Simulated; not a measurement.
# TaCuO2: the cost of one run

Program: an electronic-structure code. Level of theory: DFT LDA+U (U_eff = 1 eV on Ta d, around-mean-field double counting), plane waves, PAW, no spin–orbit coupling unless a run says so. These are calculated values, not measurements.

2 further runs of the same task are left out: 2 that didn't finish. Runs told in other sessions of the task aren't counted.

## 1. Starting point

It takes space group R-3m (No. 166, trigonal). The conventional cell has a = 3.035 Å, b = 3.035 Å, c = 16.528 Å, α = 90.00°, β = 90.00°, γ = 120.00°. Cu (site symmetry -3m) is surrounded by 6 O at 2.41 Å. Ta (site symmetry -3m) has 6 O at 2.07 Å in its first shell of neighbours. Around O (site symmetry 3m) lie 3 Ta at 2.07 Å and 3 Cu at 2.41 Å.

Structure file:

```cif
data_structure
_symmetry_space_group_name_H-M 'P 1'
_symmetry_Int_Tables_number 1
_cell_length_a 5.7813
_cell_length_b 5.7813
_cell_length_c 11.5625
_cell_angle_alpha 30.436
_cell_angle_beta 30.436
_cell_angle_gamma 30.436
_cell_volume 87.90
loop_
_atom_site_label
_atom_site_type_symbol
_atom_site_fract_x
_atom_site_fract_y
_atom_site_fract_z
_atom_site_occupancy
Cu1 Cu 0.50000 0.50000 0.25000 1
Ta1 Ta 0.00000 0.00000 0.00000 1
O1 O 0.26670 0.26670 0.13335 1
O2 O 0.73330 0.73330 0.36665 1
Cu2 Cu 0.50000 0.50000 0.75000 1
Ta2 Ta 0.00000 0.00000 0.50000 1
O3 O 0.26670 0.26670 0.63335 1
O4 O 0.73330 0.73330 0.86665 1
```

## 2. Ferromagnetic start, free, symmetry kept, no search

input.yaml reads:

```yaml
crystal:
  lattice:
    - [1.51755383, 0.87616011, 5.50929949]
    - [-1.51755383, 0.87616011, 5.50929949]
    - [0.0, -3.50464044, 11.01859898]
  atoms:
    - { symbol: Cu, position: [0.5, 0.5, 0.25] }
    - { symbol: Ta, position: [0.0, 0.0, 0.0], spin: 2.0 }
    - { symbol: O, position: [0.2667, 0.2667, 0.13335] }
    - { symbol: O, position: [0.7333, 0.7333, 0.36665] }
    - { symbol: Cu, position: [0.5, 0.5, 0.75] }
    - { symbol: Ta, position: [0.0, 0.0, 0.5], spin: 2.0 }
    - { symbol: O, position: [0.2667, 0.2667, 0.63335] }
    - { symbol: O, position: [0.7333, 0.7333, 0.86665] }
basis:
  ecutwfc: 420
  ecutrho_ratio: 4
kpoints:
  mp_grid: { grid: [7, 7, 4] }
hamiltonian:
  xc: lda
  hubbard:
    sites: [{ site: 1, l: d, u_eff: 1.0 }, { site: 5, l: d, u_eff: 1.0 }]
    double_counting: amf
scf:
  occupations: { method: gaussian, width: 0.05 }
  lower_state_search: "off"
  max_iter: 150
output:
  forces: true
  stress: true
  eigenvalues: true
  populations: true
  hubbard: { sites: [{ site: 1, l: d }, { site: 5, l: d }] }
magnetization:
  spin_polarized: true
```

Started as:

```sh
> dft run input.yaml --threads 4 --pin off --max-ram 6144MiB --backend cpu --events-out ev --progress --plain --runs-dir out
```

Q: Estimate wall time and peak memory on 4 threads of Arm Neoverse N1, shared host.

About 35 s, with a peak of 0.93 GiB.
